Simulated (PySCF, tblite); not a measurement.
# C2H10GeOSi2: geometry, infrared bands and NMR shifts

Wanted: the infrared bands and NMR shifts of C2H10GeOSi2 (`C[Si@@H]1C[SiH2][O][GeH2]1`), by calculation.

Programs: tblite 0.8.0 and PySCF 2.14.0, with density-fitted response routines of our own. Each step states its level of theory. These are calculated values for one molecule in the gas phase, unless marked as measured. Atoms are numbered from 0 throughout.

### 1 The molecule as given

16 atoms, charge 0, multiplicity 1; geometry from: force field or distance geometry start.

Bonds of the start (Å): C0–Si1 1.86, Si1–C2 1.85, C2–Si3 1.84, Si3–O4 1.66, O4–Ge5 1.74, Ge5–Si1 2.30, C0–H6 1.12, C0–H7 1.10, C0–H8 1.11, Si1–H9 1.48, C2–H10 1.11, C2–H11 1.12, Si3–H12 1.47, Si3–H13 1.48, Ge5–H14 1.55, Ge5–H15 1.54.

### 2 Relaxing the molecule with GFN2-xTB

The job: settings as JSON, then the geometry in Å.

```
{"job": {"kind": "relax", "xc": "GFN2-xTB", "basis": "xTB"}, "charge": 0, "multiplicity": 1}
C      2.274000    -0.014500    -0.722800
Si     0.811800    -0.231600     0.402900
C     -0.538300    -1.266700    -0.314900
Si    -2.144500    -0.433300     0.029800
O     -1.998200     1.204600     0.231200
Ge    -0.400500     1.702800     0.717700
H      2.066600     0.811500    -1.454100
H      2.522500    -0.950300    -1.245400
H      3.133600     0.305500    -0.089600
H      1.249000    -0.739300     1.718600
H     -0.527100    -2.259400     0.191900
H     -0.451800    -1.398200    -1.421000
H     -3.020400    -0.668300    -1.129700
H     -2.807000    -1.094200     1.181300
H     -0.292800     2.263900     2.157100
H      0.115500     2.776600    -0.264500
```

Launch:

```console
$ OMP_NUM_THREADS=1 python probes_run.py task.json out
```

This one command runs all jobs of the session in turn.

Output:

```text
step      E/eV     max force
  0    -513.55387    2.205
  1    -513.76469    1.207
  2    -513.85990    0.606
  3    -513.94045    0.605
  4    -514.03060    0.711
  5    -514.09262    0.649
  6    -514.13397    0.553
  7    -514.17004    0.450
  8    -514.19239    0.494
  9    -514.21088    0.418
 10    -514.22968    0.338
 11    -514.23956    0.218
 12    -514.24483    0.173
 13    -514.24811    0.124
 14    -514.24995    0.125
 15    -514.25164    0.156
 16    -514.25320    0.138
 17    -514.25434    0.080
 18    -514.25509    0.066
 19    -514.25573    0.078
 20    -514.25649    0.100
 21    -514.25736    0.088
 22    -514.25812    0.064
 23    -514.25871    0.058
 24    -514.25920    0.050
 25    -514.25966    0.053
 26    -514.26009    0.042
 27    -514.26049    0.045
 28    -514.26093    0.056
 29    -514.26143    0.070
 30    -514.26198    0.064
 31    -514.26252    0.053
 32    -514.26303    0.057
 33    -514.26353    0.047
 34    -514.26400    0.050
 35    -514.26445    0.050
 36    -514.26494    0.061
 37    -514.26553    0.060
 38    -514.26616    0.060
 39    -514.26670    0.055
 40    -514.26712    0.047
 41    -514.26749    0.057
 42    -514.26785    0.051
 43    -514.26820    0.043
 44    -514.26850    0.044
 45    -514.26880    0.052
 46    -514.26911    0.059
 47    -514.26947    0.048
 48    -514.26982    0.051
 49    -514.27015    0.046
 50    -514.27044    0.056
 51    -514.27068    0.046
 52    -514.27085    0.026
 53    -514.27098    0.022
 54    -514.27108    0.030
 55    -514.27116    0.033
 56    -514.27122    0.023
 57    -514.27127    0.016
 58    -514.27136    0.021
 59    -514.27146    0.034
 60    -514.27161    0.041
 61    -514.27176    0.031
 62    -514.27188    0.030
 63    -514.27197    0.033
 64    -514.27209    0.038
 65    -514.27226    0.046
 66    -514.27243    0.035
 67    -514.27259    0.026
 68    -514.27273    0.027
 69    -514.27293    0.046
 70    -514.27316    0.057
 71    -514.27337    0.047
 72    -514.27349    0.061
 73    -514.27363    0.027
 74    -514.27377    0.031
 75    -514.27399    0.031
 76    -514.27410    0.022
 77    -514.27414    0.014
 78    -514.27416    0.015
 79    -514.27420    0.017
 80    -514.27425    0.018
 81    -514.27429    0.014
 82    -514.27431    0.007
```

Relaxation path: (not every step is listed)

```csv
step,energy from step 0 (eV),largest force (eV/Å)
0,0.0000,2.2048
1,-0.2108,1.2067
2,-0.3060,0.6057
3,-0.3866,0.6048
4,-0.4767,0.7112
5,-0.5388,0.6493
6,-0.5801,0.5530
7,-0.6162,0.4497
8,-0.6385,0.4935
14,-0.6961,0.1248
20,-0.7026,0.1002
26,-0.7062,0.0420
32,-0.7092,0.0568
38,-0.7123,0.0602
44,-0.7146,0.0439
50,-0.7166,0.0559
56,-0.7174,0.0229
62,-0.7180,0.0302
68,-0.7189,0.0267
74,-0.7199,0.0311
77,-0.7203,0.0143
78,-0.7203,0.0146
79,-0.7203,0.0167
80,-0.7204,0.0177
81,-0.7204,0.0136
82,-0.7204,0.0067
```

Distances of close pairs at the start and the end, largest changes first:

```csv
bond,before (Å),after (Å),change (Å)
C2–Si3,1.842,1.922,+0.080
O4–Ge5,1.743,1.816,+0.073
Si1–Ge5,2.304,2.375,+0.071
Si1–C2,1.846,1.901,+0.054
Si3–O4,1.657,1.611,-0.046
C0–Si1,1.858,1.901,+0.043
C0–H6,1.123,1.087,-0.036
C0–H8,1.115,1.086,-0.029
```

The end geometry stands in the next job.

### 3 Infrared spectrum with GFN2-xTB

The job: settings as JSON, then the geometry in Å.

```
{"job": {"kind": "ir", "xc": "GFN2-xTB", "basis": "xTB"}, "charge": 0, "multiplicity": 1}
C      2.367308    -0.079610    -0.740136
Si     0.868445    -0.291029     0.409714
C     -0.550691    -1.309088    -0.340612
Si    -2.220388    -0.436239     0.038113
O     -1.893106     1.081059     0.467606
Ge    -0.243536     1.775600     0.775957
H      2.090007     0.401169    -1.674507
H      2.810579    -1.040591    -0.979099
H      3.133825     0.527946    -0.268843
H      1.287626    -0.826457     1.719693
H     -0.555114    -2.327057     0.043031
H     -0.420838    -1.391511    -1.419672
H     -3.045945    -0.369627    -1.166074
H     -2.870720    -1.106311     1.165214
H     -0.488392     2.427845     2.134122
H     -0.276660     2.972847    -0.175917
```

Output:

```text
mode    cm-1     km/mol
  1      38.5      0.26
  2      77.2      4.14
  3     119.5      0.68
  4     125.8      2.64
  5     173.1      6.56
  6     207.8      2.31
  7     286.2     17.86
  8     293.3      0.54
  9     334.4     19.93
 10     422.1     65.60
 11     489.3     32.95
 12     567.8    105.06
 13     590.7    111.34
 14     599.2     65.24
 15     605.3     21.31
 16     620.2     17.77
 17     667.8     67.03
 18     682.6    148.30
 19     731.2     63.13
 20     747.4    470.52
 21     777.6    124.81
 22     787.6     23.25
 23     811.8    398.14
 24     823.4    125.55
 25     860.8    172.50
 26     948.9    417.57
 27     980.8      1.10
 28    1101.8    120.49
 29    1363.0     11.08
 30    1452.4      2.48
 31    1475.9      0.16
 32    1483.6      1.06
 33    1751.7    542.80
 34    1834.1    689.52
 35    2138.6    326.93
 36    2242.7    459.47
 37    2267.1    271.57
 38    2977.1     24.51
 39    3000.7     14.04
 40    3027.3     21.20
 41    3039.5     18.17
 42    3050.2     21.92
```

The strongest bands and the atoms that carry them (share of the mass-weighted mode):

```csv
cm⁻¹,km/mol,atoms
747,470.5,"H13 33 %, H12 29 %, Si3 14 %"
812,398.1,"H7 33 %, H6 18 %, C0 12 %"
949,417.6,"O4 64 %, Si3 28 %"
1752,542.8,"H15 63 %, H14 36 %"
1834,689.5,"H14 63 %, H15 36 %"
2139,326.9,H9 97 %
2243,459.5,"H13 86 %, H12 10 %"
2267,271.6,"H12 87 %, H13 11 %"
```

### 4 Nuclear shieldings: PBE0/pcSseg-1

Settings changed since step 3:

```diff
@@ -1,2 +1,2 @@
-{"job": {"kind": "ir", "xc": "GFN2-xTB", "basis": "xTB"}, "charge": 0, "multiplicity": 1}
+{"job": {"kind": "nmr", "xc": "PBE0", "basis": "pcSseg-1"}, "charge": 0, "multiplicity": 1}
 C      2.367308    -0.079610    -0.740136
```

Method: GIAO PBE0/pcSseg-1 NMR shielding, non-relativistic, gas phase.

Output:

```text
coarse grid: 60504 points
cycle   1  E = -2812.3767294919  dE = -1.895e-01  |g| = 1.231e+00  |ddm| = 3.750e+00
cycle   2  E = -2811.8914175750  dE =  4.853e-01  |g| = 1.942e+00  |ddm| = 2.434e+00
cycle   3  E = -2812.5487423433  dE = -6.573e-01  |g| = 3.772e-01  |ddm| = 2.026e+00
cycle   4  E = -2812.5737490853  dE = -2.501e-02  |g| = 9.141e-02  |ddm| = 3.307e-01
cycle   5  E = -2812.5750124570  dE = -1.263e-03  |g| = 1.831e-02  |ddm| = 8.792e-02
cycle   6  E = -2812.5751021131  dE = -8.966e-05  |g| = 5.360e-03  |ddm| = 2.738e-02
cycle   7  E = -2812.5751088692  dE = -6.756e-06  |g| = 1.696e-03  |ddm| = 6.347e-03
final grid: 124240 points
cycle   8  E = -2812.5751047587  dE =  3.701e-07  |g| = 2.201e-03  |ddm| = 4.064e-03
cycle   9  E = -2812.5751038717  dE =  8.870e-07  |g| = 2.957e-03  |ddm| = 4.687e-03
cycle  10  E = -2812.5751059023  dE = -2.031e-06  |g| = 2.021e-04  |ddm| = 2.675e-03
cycle  11  E = -2812.5751059106  dE = -8.312e-09  |g| = 4.960e-05  |ddm| = 1.902e-04
cycle  12  E = -2812.5751059110  dE = -4.038e-10  |g| = 7.808e-06  |ddm| = 4.904e-05
converged SCF energy = -2812.5751059110

GIAO shielding tensors (ppm)
atom      isotropic    diamagn.    paramagn.     s11        s22        s33       span
  0 C      190.789     252.422     -61.633    185.105    190.605    196.658     11.552
  1 Si     382.952     881.174    -498.222    331.018    384.649    433.189    102.171
  2 C      187.198     261.078     -73.880    167.051    194.437    200.106     33.055
  3 Si     361.628     879.878    -518.251    292.972    351.368    440.543    147.571
  4 O      307.735     402.571     -94.836    185.448    337.391    400.367    214.918
  5 Ge    1370.709    2758.831   -1388.122   1197.792   1290.351   1623.983    426.191
  6 H       31.384      31.335       0.049     26.701     29.594     37.857     11.156
  7 H       31.061      29.297       1.764     25.997     28.286     38.901     12.905
  8 H       31.428      29.210       2.218     26.340     28.598     39.346     13.005
  9 H       26.975      29.373      -2.398     24.015     24.229     32.680      8.665
 10 H       31.213      31.462      -0.249     26.093     27.712     39.833     13.740
 11 H       31.377      33.363      -1.986     26.144     29.036     38.952     12.808
 12 H       26.413      29.061      -2.648     22.346     24.227     32.667     10.320
 13 H       26.627      29.047      -2.421     22.398     24.386     33.096     10.698
 14 H       25.990      29.088      -3.098     19.130     21.719     37.122     17.992
 15 H       26.035      29.679      -3.643     19.436     21.803     36.867     17.431
```

Wall time 68 s (1 thread of Arm Neoverse N1, shared host); peak memory 0.99 GiB.

The references, computed at this level on geometries of the same kind, shield at (ppm): ¹H TMS 31.72, ¹³C TMS 186.9, ²⁹Si TMS 349.2, ¹⁷O H2O 336.1, ⁷³Ge GeMe4 1331. Their shielding less the atom's gives the shift. The references are single molecules in the gas phase, so shifts against H2O, NH3, PH3, H3PO4 or CFCl3 are not on the usual liquid scales and can be off by tens of ppm. Atoms listed in one row are averaged.

```csv
atoms,environment,σ (ppm),δ (ppm)
C2,sp3 CH2 bonded to 2 Si,187.2,-0.3
C0,methyl carbon bonded to Si,190.8,-3.9
H14,"hydrogen on a germanium bonded to O, Si, in a 5-membered ring",25.99,5.73
H15,"hydrogen on a germanium bonded to O, Si, in a 5-membered ring",26.04,5.68
H12,"hydrogen on a silicon bonded to C, O, in a 5-membered ring",26.41,5.30
H13,"hydrogen on a silicon bonded to C, O, in a 5-membered ring",26.63,5.09
H9,"hydrogen on a silicon bonded to 2 C, Ge, in a 5-membered ring",26.97,4.74
H10,hydrogen on an sp3 CH2 bonded to 2 Si,31.21,0.50
"H6, H7, H8",hydrogen on a methyl carbon bonded to Si,31.29,0.43
H11,hydrogen on an sp3 CH2 bonded to 2 Si,31.38,0.34
Si3,"silicon bonded to C, O, 2 H, in a 5-membered ring",361.6,-12.5
Si1,"silicon bonded to 2 C, Ge, H, in a 5-membered ring",383.0,-33.8
O4,"oxygen bonded to Ge, Si, in a 5-membered ring",307.7,28.3
Ge5,"germanium bonded to O, Si, 2 H, in a 5-membered ring",1371,-40
```

Charges from the same density, by scheme (e):

```csv
atoms,Mulliken,IAO,Hirshfeld,ESP fit
C0,-0.61,-0.70,-0.21,-0.74
Si1,0.68,0.66,0.30,0.64
C2,-0.90,-0.85,-0.25,-0.49
Si3,0.92,1.01,0.38,0.58
O4,-0.80,-0.86,-0.34,-0.45
Ge5,0.26,0.53,0.31,0.17
```

Mayer bond orders: C0–Si1 0.98, Si1–C2 0.92, C2–Si3 0.84, Si3–O4 1.05, O4–Ge5 0.71, Ge5–Si1 0.89.

Ring of atoms Si1, C2, Si3, O4, Ge5: NICS(0) -4.7, NICS(1) -2.7, NICS(1)zz -0.8 ppm (means of both faces).

Orbitals, density, ELF and potential are computed afterwards from the orbital file.

Frontier orbitals at PBE0/pcSseg-1, with the share of their density that lies nearest to each atom:

```csv
orbital,energy (eV),lies on
HOMO,-7.83,O4 39 %; H15 14 %; Ge5 10 %
LUMO,-0.49,"Ge5 29 %; H14, H15 about 12 % each; Si1 12 %"
```

ELF in a plane through or near 7 of the atoms.

Ten even steps from ' ' (0.00) to '@' (1.00):
```
                                                        
                                                        
                                                        
                                                        
                        ..::----::..                    
                      ..--::::::::..                    
                    ..----::##**..::==++==::            
        ==%%%%**..  ..++**..++==::%%%%%%##++..          
      ::@@@@@@@@++::::++%%##==::++##--##**--            
      ..%%@@@@@@++**##==--**--  ::####**--..            
        ..==**----**%%==::****++++..####  ::::..        
        ==@@@@@@%%++==--++##++++@@++--==..==--..        
        ##@@@@@@@@--  ..--**----##%%--..::::..          
        ..%%@@@@++      ::******==--..                  
                          ..::::..                      
                                                        
                                                        
                                                        
                                                        
                                                        
```
The map spans 11.5 Å across and 11.2 Å up, centred on the molecule. Atoms in the plane (x, y in Å): C0 (-2.5, -0.2), C2 (0.5, -1.4), Si3 (2.2, -0.5), O4 (1.9, 1.1), Ge5 (0.4, 1.9), H7 (-2.9, -1.2), H8 (-3.1, 0.6).

On the surface of density 0.002 e/bohr³ the electrostatic potential runs from -1.53 V near O4 to 1.44 V near Ge5.

### 5 Outcome

```
                                                              quantity                                               value
                             strongest single infrared mode (GFN2-xTB)                               1834 cm⁻¹, 690 km/mol
                                          zero-point energy (GFN2-xTB)                                       66.6 kcal/mol
                                ¹³C shifts against TMS (PBE0/pcSseg-1)                                      -0.3, -3.9 ppm
¹H shifts against TMS (PBE0/pcSseg-1, means over atoms taken as alike)  5.73, 5.68, 5.30, 5.09, 4.74, 0.50, 0.43, 0.34 ppm
                               ²⁹Si shifts against TMS (PBE0/pcSseg-1)                                    -12.5, -33.8 ppm
                                ¹⁷O shifts against H2O (PBE0/pcSseg-1)                                            28.3 ppm
                             ⁷³Ge shifts against GeMe4 (PBE0/pcSseg-1)                                             -40 ppm
                                 surface potential, least and greatest                                  -1.53 V and 1.44 V
```

**Reading.** The optimisation took 82 steps and gained 0.720 eV; among the close pairs (by a distance rule), C2–Si3 changed most, from 1.842 to 1.922 Å. All 42 modes are real, so the xTB geometry is a minimum. The strongest single mode, at 1834 cm⁻¹, moves mainly H14 and H15. GFN2-xTB is a fitted tight-binding method: band positions and strengths are rough. Its intensities can rank the bands wrongly. At PBE0/pcSseg-1: The largest span, 426 ppm, is at Ge5, where the paramagnetic term is -1388 ppm. At PBE0/pcSseg-1, counted by nearest atom on the grid, the HOMO lies on O4 39 %; H15 14 %, the LUMO on Ge5 29 %; H14, H15 about 12 % each. Spin-orbit coupling is left out, which matters for shieldings and couplings at and beside the heavy atoms.
